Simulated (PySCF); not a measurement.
**BCCD(T)/STO-3G run of [GeH3]− (SMILES [H][Ge-]([H])[H])**

What is the energy change on altering one bond length of [GeH3]− at BCCD(T)/STO-3G? The job is set up through a Python script.

Program for the calculation: PySCF 2.14.0.

8 further runs of the same task are left out: 8 set aside as unsound or not needed.

## (1) The system as given

The species is [GeH3]− (4 atoms), meant as a singlet with charge -1. SMILES: `[H][Ge-]([H])[H]`. The shape comes from GFN2-xTB, which is rough for such elements, and wasn't checked as a minimum.

Bond lengths: Ge1–H2 1.752 Å, Ge1–H3 1.754 Å, Ge1–H4 1.756 Å. Angles: H2–Ge1–H3 89.1°, H2–Ge1–H4 89.3°, H3–Ge1–H4 89.6°.

## (2) The energy at BCCD(T)/STO-3G

Contents of input.py:

```python
from pyscf import gto, scf, cc
from pyscf.cc.bccd import bccd_kernel_

mol = gto.M(
    atom=[
    ('Ge', (-0.007520, 0.005800, 0.768010)),
    ('H', (1.421950, -0.031460, -0.244430)),
    ('H', (-0.677460, 1.249470, -0.271720)),
    ('H', (-0.736970, -1.223820, -0.251850)),
],
    basis='sto-3g',
    max_memory=1860,
    charge=-1,
    verbose=3,
)

mf = scf.RHF(mol)
mf.conv_tol = 1e-10
mf.kernel()
if not mf.converged:
    mf = mf.newton().run(mf.mo_coeff, mf.mo_occ)

mycc = cc.CCSD(mf, frozen=9).run()
mycc = bccd_kernel_(mycc, diis=True)
e_t = mycc.ccsd_t()
etot = mycc.e_tot + e_t
print('Final energy', etot)
```

Launch:

```sh
$ OMP_NUM_THREADS=1 python input.py
```

Standard output:

```text
converged SCF energy = -2053.23626044014
E(CCSD) = -2053.305680141379  E_corr = -0.06941970124271574
BCCD loop starts.

******** <class 'pyscf.cc.ccsd.CCSD'> ********
CC2 = 0
CCSD nocc = 9, nmo = 12
frozen orbitals 9
max_cycle = 50
direct = 0
conv_tol = 1e-07
conv_tol_normt = 1e-05
diis_space = 6
diis_start_cycle = 0
diis_start_energy_diff = 1e+09
Init E_corr(CCSD) = -0.0691490385874306
cycle = 1  E_corr(CCSD) = -0.0715487651952303  dE = -0.00239972661  norm(t1,t2) = 0.0290038
cycle = 2  E_corr(CCSD) = -0.0713587026923894  dE = 0.000190062503  norm(t1,t2) = 0.00607041
cycle = 3  E_corr(CCSD) = -0.0710584458661292  dE = 0.000300256826  norm(t1,t2) = 0.00253009
cycle = 4  E_corr(CCSD) = -0.0709414328893443  dE = 0.000117012977  norm(t1,t2) = 0.000658626
cycle = 5  E_corr(CCSD) = -0.070943845163908  dE = -2.41227456e-06  norm(t1,t2) = 0.000128416
cycle = 6  E_corr(CCSD) = -0.0709459872883241  dE = -2.14212442e-06  norm(t1,t2) = 2.41933e-05
cycle = 7  E_corr(CCSD) = -0.070946805972277  dE = -8.18683953e-07  norm(t1,t2) = 9.93398e-06
cycle = 8  E_corr(CCSD) = -0.0709469156115594  dE = -1.09639282e-07  norm(t1,t2) = 3.63363e-06
cycle = 9  E_corr(CCSD) = -0.0709468719929007  dE = 4.36186587e-08  norm(t1,t2) = 1.01443e-06
CCSD converged
E(CCSD) = -2053.305623925307  E_corr = -0.07094687199290069
BCC iter:    0  E:   -2053.305623925307  dE:    5.622e-05  |t1|:    4.079e-03

******** <class 'pyscf.cc.ccsd.CCSD'> ********
CC2 = 0
CCSD nocc = 9, nmo = 12
frozen orbitals 9
max_cycle = 50
direct = 0
conv_tol = 1e-07
conv_tol_normt = 1e-05
diis_space = 6
diis_start_cycle = 0
diis_start_energy_diff = 1e+09
Init E_corr(CCSD) = -0.0708177884357084
cycle = 1  E_corr(CCSD) = -0.0706228417336799  dE = 0.000194946702  norm(t1,t2) = 0.00375881
cycle = 2  E_corr(CCSD) = -0.0706467049015219  dE = -2.38631678e-05  norm(t1,t2) = 0.000566632
cycle = 3  E_corr(CCSD) = -0.0706754606283209  dE = -2.87557268e-05  norm(t1,t2) = 0.000172228
cycle = 4  E_corr(CCSD) = -0.0706849070572719  dE = -9.44642895e-06  norm(t1,t2) = 3.40717e-05
cycle = 5  E_corr(CCSD) = -0.070686219600907  dE = -1.31254364e-06  norm(t1,t2) = 7.83155e-06
cycle = 6  E_corr(CCSD) = -0.070686389110166  dE = -1.69509259e-07  norm(t1,t2) = 3.04435e-06
cycle = 7  E_corr(CCSD) = -0.0706863902174142  dE = -1.10724821e-09  norm(t1,t2) = 4.50165e-07
CCSD converged
E(CCSD) = -2053.305633854492  E_corr = -0.07068639021741421
BCC iter:    1  E:   -2053.305633854492  dE:   -9.929e-06  |t1|:    3.298e-04

******** <class 'pyscf.cc.ccsd.CCSD'> ********
CC2 = 0
CCSD nocc = 9, nmo = 12
frozen orbitals 9
max_cycle = 50
direct = 0
conv_tol = 1e-07
conv_tol_normt = 1e-05
diis_space = 6
diis_start_cycle = 0
diis_start_energy_diff = 1e+09
Init E_corr(CCSD) = -0.0706942597011071
cycle = 1  E_corr(CCSD) = -0.0707095481275845  dE = -1.52884265e-05  norm(t1,t2) = 0.000281188
cycle = 2  E_corr(CCSD) = -0.0707077723119568  dE = 1.77581563e-06  norm(t1,t2) = 4.2594e-05
cycle = 3  E_corr(CCSD) = -0.0707055932398052  dE = 2.17907215e-06  norm(t1,t2) = 1.28094e-05
cycle = 4  E_corr(CCSD) = -0.0707048698256284  dE = 7.23414177e-07  norm(t1,t2) = 2.64234e-06
cycle = 5  E_corr(CCSD) = -0.0707047500037163  dE = 1.19821912e-07  norm(t1,t2) = 6.72045e-07
cycle = 6  E_corr(CCSD) = -0.0707047370856152  dE = 1.29181012e-08  norm(t1,t2) = 2.6392e-07
CCSD converged
E(CCSD) = -2053.305633095109  E_corr = -0.07070473708561516
BCC iter:    2  E:   -2053.305633095109  dE:    7.594e-07  |t1|:    5.888e-07
CCSD(T) correction = -0.000262585782590949
Final energy -2053.305895680891
```

It took 0.7 s on 1 thread of Intel Xeon Platinum 8559C (Emerald Rapids), shared host; peak memory 0.1 GiB.

## (3) The distorted shape

Contents of calc.py:

```python
from pyscf import gto, cc
from pyscf.cc.bccd import bccd_kernel_

mol = gto.Mole()
mol.atom = '''
Ge     0.357216     0.620628     1.277955
H      1.786686     0.583368     0.265515
H     -0.312724     1.864298     0.238225
H     -0.736970    -1.223820    -0.251850
'''
mol.spin = 0
mol.basis = 'sto-3g'
mol.charge = -1
mol.verbose = 3
mol.max_memory = 1860
mol.build()

mf = mol.RHF()
mf.conv_tol = 1e-10
mf.kernel()
if not mf.converged:
    mf = mf.newton().run(mf.mo_coeff, mf.mo_occ)

mycc = cc.CCSD(mf, frozen=9).run()
mycc = bccd_kernel_(mycc, diis=True)
e_t = mycc.ccsd_t()
e_final = mycc.e_tot + e_t
print('Final energy', e_final)
```

Launch:

```sh
$ OMP_NUM_THREADS=1 python calc.py
```

Standard output:

```text
converged SCF energy = -2053.09225508505
E(CCSD) = -2053.196228110308  E_corr = -0.1039730252567682
BCCD loop starts.

******** <class 'pyscf.cc.ccsd.CCSD'> ********
CC2 = 0
CCSD nocc = 9, nmo = 12
frozen orbitals 9
max_cycle = 50
direct = 0
conv_tol = 1e-07
conv_tol_normt = 1e-05
diis_space = 6
diis_start_cycle = 0
diis_start_energy_diff = 1e+09
Init E_corr(CCSD) = -0.0909962933052209
cycle = 1  E_corr(CCSD) = -0.143206370639547  dE = -0.0522100773  norm(t1,t2) = 0.237633
cycle = 2  E_corr(CCSD) = -0.123449829980324  dE = 0.0197565407  norm(t1,t2) = 0.0866992
cycle = 3  E_corr(CCSD) = -0.128698027324249  dE = -0.00524819734  norm(t1,t2) = 0.0394552
cycle = 4  E_corr(CCSD) = -0.127590609027052  dE = 0.0011074183  norm(t1,t2) = 0.00771035
cycle = 5  E_corr(CCSD) = -0.12731049086757  dE = 0.000280118159  norm(t1,t2) = 0.00168586
cycle = 6  E_corr(CCSD) = -0.127206446469054  dE = 0.000104044399  norm(t1,t2) = 0.000586375
cycle = 7  E_corr(CCSD) = -0.127241207779391  dE = -3.47613103e-05  norm(t1,t2) = 0.00022608
cycle = 8  E_corr(CCSD) = -0.127235384242725  dE = 5.82353667e-06  norm(t1,t2) = 8.26213e-05
cycle = 9  E_corr(CCSD) = -0.127234731662091  dE = 6.52580634e-07  norm(t1,t2) = 2.57129e-05
cycle = 10  E_corr(CCSD) = -0.127235015259417  dE = -2.83597326e-07  norm(t1,t2) = 8.0293e-06
cycle = 11  E_corr(CCSD) = -0.127234682256087  dE = 3.3300333e-07  norm(t1,t2) = 3.85253e-06
cycle = 12  E_corr(CCSD) = -0.127234766600531  dE = -8.43444431e-08  norm(t1,t2) = 1.63926e-06
CCSD converged
E(CCSD) = -2053.195915676774  E_corr = -0.1272347666005306
BCC iter:    0  E:   -2053.195915676774  dE:    3.124e-04  |t1|:    5.467e-02

******** <class 'pyscf.cc.ccsd.CCSD'> ********
CC2 = 0
CCSD nocc = 9, nmo = 12
frozen orbitals 9
max_cycle = 50
direct = 0
conv_tol = 1e-07
conv_tol_normt = 1e-05
diis_space = 6
diis_start_cycle = 0
diis_start_energy_diff = 1e+09
Init E_corr(CCSD) = -0.122055156340401
cycle = 1  E_corr(CCSD) = -0.111770430755929  dE = 0.0102847256  norm(t1,t2) = 0.0647866
cycle = 2  E_corr(CCSD) = -0.116971839831092  dE = -0.00520140908  norm(t1,t2) = 0.0245475
cycle = 3  E_corr(CCSD) = -0.11597462132484  dE = 0.000997218506  norm(t1,t2) = 0.010152
cycle = 4  E_corr(CCSD) = -0.116622003795392  dE = -0.000647382471  norm(t1,t2) = 0.002992
cycle = 5  E_corr(CCSD) = -0.116626621619031  dE = -4.61782364e-06  norm(t1,t2) = 0.000263972
cycle = 6  E_corr(CCSD) = -0.11662647938279  dE = 1.42236241e-07  norm(t1,t2) = 0.000114168
cycle = 7  E_corr(CCSD) = -0.11662847749326  dE = -1.99811047e-06  norm(t1,t2) = 5.34255e-05
cycle = 8  E_corr(CCSD) = -0.116628615210179  dE = -1.37716919e-07  norm(t1,t2) = 2.2622e-05
cycle = 9  E_corr(CCSD) = -0.116629440500036  dE = -8.25289857e-07  norm(t1,t2) = 7.52459e-06
cycle = 10  E_corr(CCSD) = -0.116629947242252  dE = -5.06742216e-07  norm(t1,t2) = 2.44819e-06
cycle = 11  E_corr(CCSD) = -0.11662990761024  dE = 3.96320122e-08  norm(t1,t2) = 7.64867e-07
CCSD converged
E(CCSD) = -2053.196022479858  E_corr = -0.1166299076102401
BCC iter:    1  E:   -2053.196022479858  dE:   -1.068e-04  |t1|:    1.266e-03

******** <class 'pyscf.cc.ccsd.CCSD'> ********
CC2 = 0
CCSD nocc = 9, nmo = 12
frozen orbitals 9
max_cycle = 50
direct = 0
conv_tol = 1e-07
conv_tol_normt = 1e-05
diis_space = 6
diis_start_cycle = 0
diis_start_energy_diff = 1e+09
Init E_corr(CCSD) = -0.116685036171727
cycle = 1  E_corr(CCSD) = -0.116902797231751  dE = -0.00021776106  norm(t1,t2) = 0.0013961
cycle = 2  E_corr(CCSD) = -0.116795412616368  dE = 0.000107384615  norm(t1,t2) = 0.000513358
cycle = 3  E_corr(CCSD) = -0.116817189752877  dE = -2.17771365e-05  norm(t1,t2) = 0.000217206
cycle = 4  E_corr(CCSD) = -0.116806427655089  dE = 1.07620978e-05  norm(t1,t2) = 5.82389e-05
cycle = 5  E_corr(CCSD) = -0.116804865649562  dE = 1.56200553e-06  norm(t1,t2) = 1.0899e-05
cycle = 6  E_corr(CCSD) = -0.116804851860336  dE = 1.37892261e-08  norm(t1,t2) = 3.04546e-06
CCSD converged
E(CCSD) = -2053.196017052078  E_corr = -0.1168048518603357
BCC iter:    2  E:   -2053.196017052078  dE:    5.428e-06  |t1|:    4.006e-05

******** <class 'pyscf.cc.ccsd.CCSD'> ********
CC2 = 0
CCSD nocc = 9, nmo = 12
frozen orbitals 9
max_cycle = 50
direct = 0
conv_tol = 1e-07
conv_tol_normt = 1e-05
diis_space = 6
diis_start_cycle = 0
diis_start_energy_diff = 1e+09
Init E_corr(CCSD) = -0.116803943660612
cycle = 1  E_corr(CCSD) = -0.116801189860737  dE = 2.75379987e-06  norm(t1,t2) = 3.71458e-05
cycle = 2  E_corr(CCSD) = -0.116802548812653  dE = -1.35895192e-06  norm(t1,t2) = 8.15359e-06
cycle = 3  E_corr(CCSD) = -0.116802310831975  dE = 2.37980678e-07  norm(t1,t2) = 3.08439e-06
cycle = 4  E_corr(CCSD) = -0.116802499869942  dE = -1.89037967e-07  norm(t1,t2) = 1.0222e-06
cycle = 5  E_corr(CCSD) = -0.116802534211458  dE = -3.4341516e-08  norm(t1,t2) = 2.92467e-07
CCSD converged
E(CCSD) = -2053.196017520517  E_corr = -0.1168025342114581
BCC iter:    3  E:   -2053.196017520517  dE:   -4.684e-07  |t1|:    3.385e-06
CCSD(T) correction = -0.000794375719737449
Final energy -2053.1968118962363
```

Wall time 0.78 s (1 thread of Intel Xeon Platinum 8559C (Emerald Rapids), shared host); peak memory 0.12 GiB.

## (4) Results

At BCCD(T)/STO-3G, 9 core orbitals frozen:

| quantity | value |
| --- | --- |
| first shape: total energy | -2053.30590 Eh |
| first shape: correlation energy (9 core orbitals frozen) | -69.6 mEh |
| first shape: (T) correction | -0.26 mEh |
| distorted shape: total energy | -2053.19681 Eh |
| distorted shape: correlation energy (9 core orbitals frozen) | -104.6 mEh |
| distorted shape: (T) correction | -0.79 mEh |
| energy change with the Ge1–H4 bond stretched from 1.756 to 2.634 Å | 2.968 eV |

What this shows: With the Ge1–H4 bond stretched from 1.756 to 2.634 Å the energy rises by 2.97 eV (286 kJ/mol). The first shape isn't relaxed at this level, so the change isn't measured from a minimum. The minimal basis adds a large error of its own. The triples (first shape) make up 0.4 % of the correlation energy. The triples (distorted shape) make up 0.8 % of the correlation energy.
